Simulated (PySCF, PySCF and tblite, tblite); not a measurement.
# C6H13S+: a path driven as ring inversion, and NMR exchange, part 2 of 3

PySCF and tblite. Atoms count from 0. The steps go on from the part before.

## 11. Shieldings, start: PBE0/pcSseg-1 in chloroform

Job settings and geometry (Å):

```
{"job": {"kind": "nmr", "xc": "PBE0", "basis": "pcSseg-1", "solvent": "chloroform", "pop": false}, "charge": 1, "multiplicity": 1}
C      2.147662    -0.213711     0.649482
S      1.297726    -0.357482    -0.941228
C      0.356816     1.207843    -1.033077
C     -0.646223     1.410592     0.087406
C     -1.670456     0.281232     0.160766
C     -1.019819    -1.054649     0.510130
C     -0.057627    -1.525911    -0.564510
H      2.640036    -1.161814     0.846765
H      2.900382     0.563494     0.551541
H      1.461213     0.027320     1.452864
H      1.101121     2.003081    -1.060646
H     -0.144407     1.168696    -2.000903
H     -0.140251     1.523086     1.047645
H     -1.161123     2.352290    -0.110839
H     -2.195442     0.197267    -0.792398
H     -2.410662     0.524025     0.922177
H     -1.793273    -1.818946     0.604333
H     -0.520815    -0.988989     1.478347
H     -0.573744    -1.661182    -1.515703
H      0.423739    -2.465563    -0.295186
```

What it wrote:

```text
coarse grid: 16200 points
cycle   1  E = -633.9127215410  dE =  9.339e-01  |g| = 3.921e-01  |ddm| = 3.847e+00
cycle   2  E = -633.9079462349  dE =  4.775e-03  |g| = 4.206e-01  |ddm| = 7.806e-01
cycle   3  E = -633.9521782306  dE = -4.423e-02  |g| = 3.780e-02  |ddm| = 4.273e-01
cycle   4  E = -633.9524448330  dE = -2.666e-04  |g| = 1.652e-02  |ddm| = 4.858e-02
cycle   5  E = -633.9525072638  dE = -6.243e-05  |g| = 4.218e-03  |ddm| = 1.938e-02
cycle   6  E = -633.9525115277  dE = -4.264e-06  |g| = 7.214e-04  |ddm| = 4.022e-03
final grid: 148832 points
cycle   7  E = -633.9995394976  dE = -5.477e-05  |g| = 1.088e-02  |ddm| = 3.587e-02
cycle   8  E = -633.9995250094  dE =  1.449e-05  |g| = 1.337e-02  |ddm| = 1.870e-02
cycle   9  E = -633.9995692155  dE = -4.421e-05  |g| = 6.018e-04  |ddm| = 1.072e-02
cycle  10  E = -633.9995692933  dE = -7.777e-08  |g| = 1.897e-04  |ddm| = 7.611e-04
cycle  11  E = -633.9995693011  dE = -7.745e-09  |g| = 7.401e-05  |ddm| = 2.026e-04
cycle  12  E = -633.9995693025  dE = -1.429e-09  |g| = 6.317e-06  |ddm| = 7.233e-05
cycle  13  E = -633.9995693025  dE = -3.865e-12  |g| = 2.047e-06  |ddm| = 7.266e-06
converged SCF energy = -633.9995693025

GIAO shielding tensors (ppm)
atom      isotropic    diamagn.    paramagn.     s11        s22        s33       span
  0 C      165.913     253.448     -87.535    141.906    165.865    189.970     48.064
  1 S      461.133    1056.699    -595.566    360.587    481.695    541.116    180.529
  2 C      144.584     253.612    -109.028    131.611    141.183    160.958     29.348
  3 C      166.551     249.064     -82.512    156.772    167.953    174.929     18.157
  4 C      161.466     248.306     -86.840    155.745    157.763    170.888     15.143
  5 C      166.545     249.061     -82.516    156.769    167.952    174.915     18.147
  6 C      144.558     253.600    -109.042    131.558    141.173    160.941     29.384
  7 H       29.050      28.462       0.589     24.018     25.558     37.574     13.556
  8 H       29.061      28.472       0.589     24.030     25.571     37.581     13.551
  9 H       28.127      31.157      -3.030     22.710     28.652     33.019     10.309
 10 H       28.489      29.979      -1.490     23.176     26.481     35.808     12.633
 11 H       28.335      30.424      -2.089     23.563     26.399     35.044     11.481
 12 H       29.660      31.303      -1.643     25.911     28.580     34.490      8.579
 13 H       29.488      29.080       0.408     23.992     26.890     37.581     13.590
 14 H       30.208      30.757      -0.549     26.478     27.884     36.262      9.784
 15 H       29.674      29.492       0.183     24.577     27.215     37.232     12.655
 16 H       29.488      29.082       0.407     23.994     26.890     37.582     13.588
 17 H       29.657      31.303      -1.645     25.907     28.578     34.487      8.581
 18 H       28.337      30.427      -2.090     23.565     26.402     35.044     11.480
 19 H       28.479      29.965      -1.487     23.165     26.470     35.801     12.636
```

Wall time 29 s (1 thread of Arm Neoverse V1, shared host); peak memory 1 GiB.

In short: HOMO -9.95 eV, LUMO -0.87 eV.

## 12. Shieldings, saddle of leg 1: PBE0/pcSseg-1 in chloroform

Job settings and geometry (Å):

```
{"job": {"kind": "nmr", "xc": "PBE0", "basis": "pcSseg-1", "solvent": "chloroform", "pop": false}, "charge": 1, "multiplicity": 1}
C      2.505785    -0.279596     0.078997
S      1.044360    -0.348382    -0.989726
C      0.365880     1.336677    -0.704434
C     -0.794557     1.360572     0.268434
C     -1.830450     0.310096    -0.122912
C     -1.416672    -1.069811     0.379113
C      0.001586    -1.511575    -0.006084
H      2.946264    -1.272000     0.124156
H      3.221646     0.401202    -0.374192
H      2.235241     0.063090     1.073390
H      1.196484     1.962753    -0.383770
H      0.035957     1.667285    -1.690010
H     -0.457264     1.189145     1.292301
H     -1.232590     2.358627     0.230032
H     -1.957490     0.303617    -1.207309
H     -2.794991     0.553885     0.319376
H     -2.127390    -1.806181     0.005599
H     -1.490365    -1.069791     1.467893
H     -0.034220    -2.396238    -0.641620
H      0.582785    -1.753374     0.880765
```

What it wrote:

```text
coarse grid: 16200 points
cycle   1  E = -633.8990694182  dE =  9.085e-01  |g| = 3.898e-01  |ddm| = 3.846e+00
cycle   2  E = -633.8938937153  dE =  5.176e-03  |g| = 4.210e-01  |ddm| = 7.887e-01
cycle   3  E = -633.9384711642  dE = -4.458e-02  |g| = 3.447e-02  |ddm| = 4.311e-01
cycle   4  E = -633.9386933357  dE = -2.222e-04  |g| = 1.474e-02  |ddm| = 4.356e-02
cycle   5  E = -633.9387430045  dE = -4.967e-05  |g| = 4.144e-03  |ddm| = 1.807e-02
cycle   6  E = -633.9387471490  dE = -4.144e-06  |g| = 7.387e-04  |ddm| = 3.837e-03
final grid: 148832 points
cycle   7  E = -633.9847747093  dE = -4.749e-05  |g| = 1.072e-02  |ddm| = 3.355e-02
cycle   8  E = -633.9847617317  dE =  1.298e-05  |g| = 1.303e-02  |ddm| = 1.839e-02
cycle   9  E = -633.9848038620  dE = -4.213e-05  |g| = 5.009e-04  |ddm| = 1.034e-02
cycle  10  E = -633.9848039152  dE = -5.320e-08  |g| = 1.867e-04  |ddm| = 6.568e-04
cycle  11  E = -633.9848039232  dE = -7.923e-09  |g| = 6.146e-05  |ddm| = 1.923e-04
cycle  12  E = -633.9848039241  dE = -9.477e-10  |g| = 9.043e-06  |ddm| = 5.931e-05
converged SCF energy = -633.9848039241

GIAO shielding tensors (ppm)
atom      isotropic    diamagn.    paramagn.     s11        s22        s33       span
  0 C      151.914     253.038    -101.124    122.583    147.198    185.960     63.377
  1 S      485.274    1057.060    -571.786    408.660    510.156    537.007    128.346
  2 C      138.771     253.947    -115.175    114.693    138.015    163.605     48.912
  3 C      164.883     248.867     -83.984    154.426    169.694    170.529     16.103
  4 C      163.355     249.819     -86.464    151.048    164.616    174.400     23.352
  5 C      166.375     245.802     -79.428    158.960    168.151    172.012     13.053
  6 C      144.194     252.886    -108.692    107.642    143.246    181.694     74.052
  7 H       28.866      28.307       0.559     23.857     25.839     36.901     13.044
  8 H       28.895      28.190       0.705     23.896     25.567     37.221     13.325
  9 H       28.656      30.920      -2.264     23.767     27.611     34.591     10.825
 10 H       28.576      31.090      -2.515     23.186     27.540     35.001     11.814
 11 H       27.957      30.556      -2.598     22.864     26.489     34.519     11.655
 12 H       30.083      31.459      -1.376     26.756     28.071     35.421      8.665
 13 H       29.332      29.308       0.024     23.926     26.709     37.360     13.434
 14 H       30.641      31.224      -0.583     27.124     28.100     36.698      9.574
 15 H       29.561      29.197       0.363     24.374     27.097     37.211     12.837
 16 H       29.339      28.737       0.602     23.633     27.187     37.197     13.563
 17 H       29.592      29.831      -0.239     24.603     27.818     36.355     11.752
 18 H       27.679      29.758      -2.080     21.587     26.953     34.495     12.908
 19 H       28.670      31.612      -2.942     22.703     28.933     34.372     11.669
```

Run time: 27 s. Hardware: 1 thread of Arm Neoverse V1, shared host; peak memory 1.1 GiB.

This run: HOMO -9.88 eV, LUMO -1.37 eV.

## 13. Shieldings, end: PBE0/pcSseg-1 in chloroform

Job settings and geometry (Å):

```
{"job": {"kind": "nmr", "xc": "PBE0", "basis": "pcSseg-1", "solvent": "chloroform", "pop": false}, "charge": 1, "multiplicity": 1}
C      2.589819    -0.649263    -0.180961
S      0.942208    -0.450233    -0.903155
C      0.521578     1.243977    -0.360278
C     -0.980768     1.450125    -0.482434
C     -1.760620     0.535988     0.460104
C     -1.539446    -0.940228     0.137807
C     -0.084501    -1.348016     0.314050
H      2.881219    -1.691228    -0.282077
H      3.284815    -0.031472    -0.743270
H      2.591249    -0.358904     0.865215
H      0.857231     1.368766     0.668802
H      1.067791     1.925888    -1.010538
H     -1.199698     2.491572    -0.242300
H     -1.295384     1.278128    -1.513516
H     -2.822464     0.761270     0.371804
H     -1.469003     0.735788     1.493306
H     -1.861831    -1.150984    -0.883630
H     -2.145934    -1.553176     0.806064
H      0.054796    -2.410227     0.118003
H      0.277326    -1.108172     1.313437
```

What it wrote:

```text
coarse grid: 16200 points
cycle   1  E = -633.9130106933  dE =  9.294e-01  |g| = 3.895e-01  |ddm| = 3.854e+00
cycle   2  E = -633.9092205998  dE =  3.790e-03  |g| = 4.150e-01  |ddm| = 7.816e-01
cycle   3  E = -633.9521820072  dE = -4.296e-02  |g| = 3.354e-02  |ddm| = 4.238e-01
cycle   4  E = -633.9523726224  dE = -1.906e-04  |g| = 1.667e-02  |ddm| = 4.262e-02
cycle   5  E = -633.9524364665  dE = -6.384e-05  |g| = 4.599e-03  |ddm| = 1.817e-02
cycle   6  E = -633.9524416328  dE = -5.166e-06  |g| = 7.310e-04  |ddm| = 4.123e-03
final grid: 148832 points
cycle   7  E = -633.9989101232  dE = -4.733e-05  |g| = 1.056e-02  |ddm| = 3.333e-02
cycle   8  E = -633.9988986600  dE =  1.146e-05  |g| = 1.265e-02  |ddm| = 1.783e-02
cycle   9  E = -633.9989381727  dE = -3.951e-05  |g| = 6.355e-04  |ddm| = 1.000e-02
cycle  10  E = -633.9989382599  dE = -8.724e-08  |g| = 2.259e-04  |ddm| = 7.436e-04
cycle  11  E = -633.9989382723  dE = -1.234e-08  |g| = 5.755e-05  |ddm| = 2.087e-04
cycle  12  E = -633.9989382731  dE = -8.106e-10  |g| = 1.169e-05  |ddm| = 6.564e-05
converged SCF energy = -633.9989382731

GIAO shielding tensors (ppm)
atom      isotropic    diamagn.    paramagn.     s11        s22        s33       span
  0 C      154.076     251.995     -97.919    132.076    140.004    190.148     58.073
  1 S      458.173    1057.841    -599.668    392.572    482.906    499.042    106.470
  2 C      135.833     254.812    -118.979    108.763    137.586    161.150     52.387
  3 C      160.025     248.918     -88.892    155.885    161.037    163.154      7.269
  4 C      159.403     248.238     -88.835    154.397    157.083    166.731     12.334
  5 C      160.025     248.928     -88.903    155.911    161.029    163.134      7.223
  6 C      135.989     254.838    -118.849    109.357    137.518    161.091     51.735
  7 H       28.660      27.856       0.804     23.770     25.381     36.828     13.058
  8 H       28.638      27.803       0.835     23.740     25.332     36.841     13.101
  9 H       29.100      29.962      -0.862     24.291     27.536     35.473     11.182
 10 H       28.835      32.392      -3.556     24.456     28.229     33.820      9.364
 11 H       27.943      30.550      -2.607     22.796     26.613     34.419     11.623
 12 H       29.263      28.887       0.376     23.685     26.909     37.194     13.508
 13 H       29.923      30.433      -0.510     25.962     27.922     35.885      9.923
 14 H       29.652      28.817       0.834     24.559     27.141     37.255     12.696
 15 H       30.259      30.754      -0.494     26.869     27.737     36.173      9.304
 16 H       29.925      30.449      -0.524     25.970     27.927     35.878      9.908
 17 H       29.264      28.910       0.355     23.685     26.912     37.195     13.510
 18 H       27.960      30.583      -2.623     22.809     26.623     34.449     11.640
 19 H       28.830      32.412      -3.582     24.455     28.224     33.812      9.357
```

Wall time 27 s (1 thread of Arm Neoverse V1, shared host); peak memory 1.1 GiB.

In short: HOMO -10.21 eV, LUMO -1.09 eV.

## 14. Single-point energy, minimum 1: PBE0/pcSseg-1 in chloroform

Job settings and geometry (Å):

```
{"job": {"kind": "sp", "xc": "PBE0", "basis": "pcSseg-1", "solvent": "chloroform", "pop": false}, "charge": 1, "multiplicity": 1}
C      2.587114    -0.433426    -0.334937
S      0.884374    -0.369170    -0.944705
C      0.389966     1.338834    -0.466694
C     -0.901236     1.343632     0.342869
C     -1.879340     0.294924    -0.185238
C     -1.477678    -1.122003     0.247430
C      0.033170    -1.281235     0.388856
H      2.952243    -1.450081    -0.454102
H      3.191144     0.231512    -0.946441
H      2.635867    -0.137240     0.708599
H      1.215939     1.799658     0.070988
H      0.247048     1.860612    -1.412810
H     -0.705752     1.171435     1.401891
H     -1.341632     2.337329     0.255504
H     -1.909371     0.358804    -1.275302
H     -2.883032     0.507141     0.178502
H     -1.864982    -1.842447    -0.472354
H     -1.921961    -1.356668     1.215982
H      0.329760    -2.325300     0.303122
H      0.395131    -0.883028     1.335282
```

What it wrote:

```text
coarse grid: 16200 points
cycle   1  E = -633.9038337840  dE =  9.228e-01  |g| = 3.862e-01  |ddm| = 3.876e+00
cycle   2  E = -633.9001296380  dE =  3.704e-03  |g| = 4.112e-01  |ddm| = 7.750e-01
cycle   3  E = -633.9423622298  dE = -4.223e-02  |g| = 3.377e-02  |ddm| = 4.224e-01
cycle   4  E = -633.9425608540  dE = -1.986e-04  |g| = 1.593e-02  |ddm| = 4.221e-02
cycle   5  E = -633.9426183752  dE = -5.752e-05  |g| = 4.642e-03  |ddm| = 1.829e-02
cycle   6  E = -633.9426236196  dE = -5.244e-06  |g| = 7.601e-04  |ddm| = 4.166e-03
final grid: 148832 points
cycle   7  E = -633.9894523619  dE = -5.055e-05  |g| = 1.078e-02  |ddm| = 3.599e-02
cycle   8  E = -633.9894402590  dE =  1.210e-05  |g| = 1.295e-02  |ddm| = 1.837e-02
cycle   9  E = -633.9894817432  dE = -4.148e-05  |g| = 6.491e-04  |ddm| = 1.025e-02
cycle  10  E = -633.9894818327  dE = -8.947e-08  |g| = 2.375e-04  |ddm| = 7.757e-04
cycle  11  E = -633.9894818463  dE = -1.361e-08  |g| = 6.044e-05  |ddm| = 2.193e-04
cycle  12  E = -633.9894818472  dE = -8.899e-10  |g| = 1.150e-05  |ddm| = 6.842e-05
converged SCF energy = -633.9894818472
```

Run time: 14 s. Hardware: 1 thread of Arm Neoverse V1, shared host; peak memory 0.74 GiB.

Key values: HOMO -9.93 eV, LUMO -1.24 eV.

**Single-point energy, saddle of leg 2: PBE0/pcSseg-1 in chloroform**

Job settings and geometry (Å):

```
{"job": {"kind": "sp", "xc": "PBE0", "basis": "pcSseg-1", "solvent": "chloroform", "pop": false}, "charge": 1, "multiplicity": 1}
C      2.587095    -0.378069    -0.161092
S      0.961905    -0.430308    -0.958088
C      0.353940     1.279837    -0.650564
C     -0.785895     1.319932     0.352376
C     -1.894114     0.342281    -0.034719
C     -1.479528    -1.132421     0.130020
C      0.017772    -1.324271     0.326628
H      2.975937    -1.391647    -0.111944
H      3.248064     0.223106    -0.779745
H      2.513730     0.045633     0.836015
H      1.202956     1.883236    -0.335773
H      0.010781     1.633433    -1.623063
H     -0.433772     1.125205     1.365959
H     -1.186490     2.334868     0.345296
H     -2.174702     0.533900    -1.071537
H     -2.773201     0.540921     0.575650
H     -1.809935    -1.705598    -0.736047
H     -1.968743    -1.563381     1.004825
H      0.285657    -2.375425     0.227918
H      0.348542    -0.961232     1.297886
```

What it wrote:

```text
coarse grid: 16200 points
cycle   1  E = -633.9037955910  dE =  9.172e-01  |g| = 3.871e-01  |ddm| = 3.880e+00
cycle   2  E = -633.8999386117  dE =  3.857e-03  |g| = 4.126e-01  |ddm| = 7.753e-01
cycle   3  E = -633.9424850456  dE = -4.255e-02  |g| = 3.458e-02  |ddm| = 4.217e-01
cycle   4  E = -633.9426992427  dE = -2.142e-04  |g| = 1.573e-02  |ddm| = 4.250e-02
cycle   5  E = -633.9427552930  dE = -5.605e-05  |g| = 4.565e-03  |ddm| = 1.803e-02
cycle   6  E = -633.9427603375  dE = -5.044e-06  |g| = 7.780e-04  |ddm| = 4.086e-03
final grid: 148832 points
cycle   7  E = -633.9898964820  dE = -5.691e-05  |g| = 1.084e-02  |ddm| = 3.792e-02
cycle   8  E = -633.9898841027  dE =  1.238e-05  |g| = 1.306e-02  |ddm| = 1.840e-02
cycle   9  E = -633.9899262485  dE = -4.215e-05  |g| = 6.074e-04  |ddm| = 1.027e-02
cycle  10  E = -633.9899263245  dE = -7.595e-08  |g| = 2.352e-04  |ddm| = 7.474e-04
cycle  11  E = -633.9899263375  dE = -1.308e-08  |g| = 6.861e-05  |ddm| = 2.281e-04
cycle  12  E = -633.9899263387  dE = -1.163e-09  |g| = 1.114e-05  |ddm| = 7.132e-05
cycle  13  E = -633.9899263387  dE = -2.592e-11  |g| = 2.994e-06  |ddm| = 1.309e-05
converged SCF energy = -633.9899263387
```

Wall time 15 s (1 thread of Arm Neoverse V1, shared host); peak memory 0.74 GiB.

This run: HOMO -9.92 eV, LUMO -1.30 eV.

## 15. Single-point energy, minimum 2: PBE0/pcSseg-1 in chloroform

Job settings and geometry (Å):

```
{"job": {"kind": "sp", "xc": "PBE0", "basis": "pcSseg-1", "solvent": "chloroform", "pop": false}, "charge": 1, "multiplicity": 1}
C      2.487985    -0.196070     0.164144
S      1.100619    -0.557809    -0.939709
C      0.254640     1.067859    -0.988581
C     -0.571351     1.318252     0.257181
C     -1.779389     0.378607     0.348863
C     -1.463488    -1.045651    -0.125028
C     -0.033446    -1.448376     0.194112
H      2.924335    -1.139636     0.479865
H      3.229206     0.365959    -0.397562
H      2.158960     0.375454     1.026514
H      1.035294     1.814413    -1.125770
H     -0.373159     1.051815    -1.879079
H      0.053016     1.226189     1.148159
H     -0.921950     2.350824     0.230563
H     -2.598425     0.771985    -0.252113
H     -2.120373     0.357632     1.383716
H     -1.630754    -1.142412    -1.199469
H     -2.140690    -1.746541     0.363579
H      0.131533    -2.508282     0.006425
H      0.231992    -1.216355     1.223665
```

What it wrote:

```text
coarse grid: 16200 points
cycle   1  E = -633.9069609733  dE =  9.287e-01  |g| = 3.890e-01  |ddm| = 3.870e+00
cycle   2  E = -633.9025028091  dE =  4.458e-03  |g| = 4.171e-01  |ddm| = 7.753e-01
cycle   3  E = -633.9459098286  dE = -4.341e-02  |g| = 3.623e-02  |ddm| = 4.213e-01
cycle   4  E = -633.9461463254  dE = -2.365e-04  |g| = 1.654e-02  |ddm| = 4.529e-02
cycle   5  E = -633.9462086908  dE = -6.237e-05  |g| = 4.489e-03  |ddm| = 1.914e-02
cycle   6  E = -633.9462135496  dE = -4.859e-06  |g| = 7.977e-04  |ddm| = 4.117e-03
final grid: 148832 points
cycle   7  E = -633.9926959339  dE = -5.952e-05  |g| = 1.056e-02  |ddm| = 3.685e-02
cycle   8  E = -633.9926834314  dE =  1.250e-05  |g| = 1.280e-02  |ddm| = 1.779e-02
cycle   9  E = -633.9927238594  dE = -4.043e-05  |g| = 6.208e-04  |ddm| = 1.010e-02
cycle  10  E = -633.9927239412  dE = -8.185e-08  |g| = 2.232e-04  |ddm| = 7.831e-04
cycle  11  E = -633.9927239527  dE = -1.149e-08  |g| = 7.214e-05  |ddm| = 2.236e-04
cycle  12  E = -633.9927239541  dE = -1.333e-09  |g| = 9.162e-06  |ddm| = 7.135e-05
cycle  13  E = -633.9927239541  dE = -1.955e-11  |g| = 2.606e-06  |ddm| = 1.121e-05
converged SCF energy = -633.9927239541
```

Run time: 15 s. Hardware: 1 thread of Arm Neoverse V1, shared host; peak memory 0.76 GiB.

This run: HOMO -10.03 eV, LUMO -1.13 eV.

**Single-point energy, minimum 3: PBE0/pcSseg-1 in chloroform**

Job settings and geometry (Å):

```
{"job": {"kind": "sp", "xc": "PBE0", "basis": "pcSseg-1", "solvent": "chloroform", "pop": false}, "charge": 1, "multiplicity": 1}
C      2.150283    -0.102065     0.621081
S      1.252172    -0.572229    -0.879316
C      0.294821     0.940627    -1.224082
C     -0.524587     1.458949    -0.050937
C     -1.319845     0.369702     0.692442
C     -1.420216    -0.932946    -0.097044
C     -0.081296    -1.641916    -0.200357
H      2.745878    -0.957615     0.928098
H      2.816196     0.719331     0.371576
H      1.469914     0.187049     1.413978
H      1.015753     1.685399    -1.559940
H     -0.336184     0.678180    -2.072771
H      0.120334     1.993056     0.646987
H     -1.211591     2.198232    -0.465813
H     -2.324592     0.736552     0.894760
H     -0.865556     0.157281     1.662376
H     -1.841015    -0.748315    -1.085596
H     -2.102687    -1.611083     0.418053
H     -0.140846    -2.497629    -0.872148
H      0.261753    -1.984674     0.774577
```

What it wrote:

```text
coarse grid: 16200 points
cycle   1  E = -633.9053648031  dE =  9.260e-01  |g| = 3.878e-01  |ddm| = 3.879e+00
cycle   2  E = -633.9009852356  dE =  4.380e-03  |g| = 4.147e-01  |ddm| = 7.754e-01
cycle   3  E = -633.9439748961  dE = -4.299e-02  |g| = 3.834e-02  |ddm| = 4.241e-01
cycle   4  E = -633.9442518852  dE = -2.770e-04  |g| = 1.630e-02  |ddm| = 4.896e-02
cycle   5  E = -633.9443124646  dE = -6.058e-05  |g| = 4.268e-03  |ddm| = 1.959e-02
cycle   6  E = -633.9443168337  dE = -4.369e-06  |g| = 7.272e-04  |ddm| = 4.072e-03
final grid: 148832 points
cycle   7  E = -633.9911628143  dE = -6.616e-05  |g| = 1.089e-02  |ddm| = 4.141e-02
cycle   8  E = -633.9911485382  dE =  1.428e-05  |g| = 1.335e-02  |ddm| = 1.898e-02
cycle   9  E = -633.9911926017  dE = -4.406e-05  |g| = 6.319e-04  |ddm| = 1.084e-02
cycle  10  E = -633.9911926866  dE = -8.494e-08  |g| = 1.963e-04  |ddm| = 8.274e-04
cycle  11  E = -633.9911926945  dE = -7.949e-09  |g| = 8.519e-05  |ddm| = 2.159e-04
cycle  12  E = -633.9911926964  dE = -1.887e-09  |g| = 5.975e-06  |ddm| = 7.919e-05
cycle  13  E = -633.9911926964  dE = -9.095e-12  |g| = 1.853e-06  |ddm| = 7.238e-06
converged SCF energy = -633.9911926964
```

It took 15 s on 1 thread of Arm Neoverse V1, shared host; peak memory 0.76 GiB.

In short: HOMO -9.88 eV, LUMO -1.05 eV.

(Continued in part 3 of 3.)
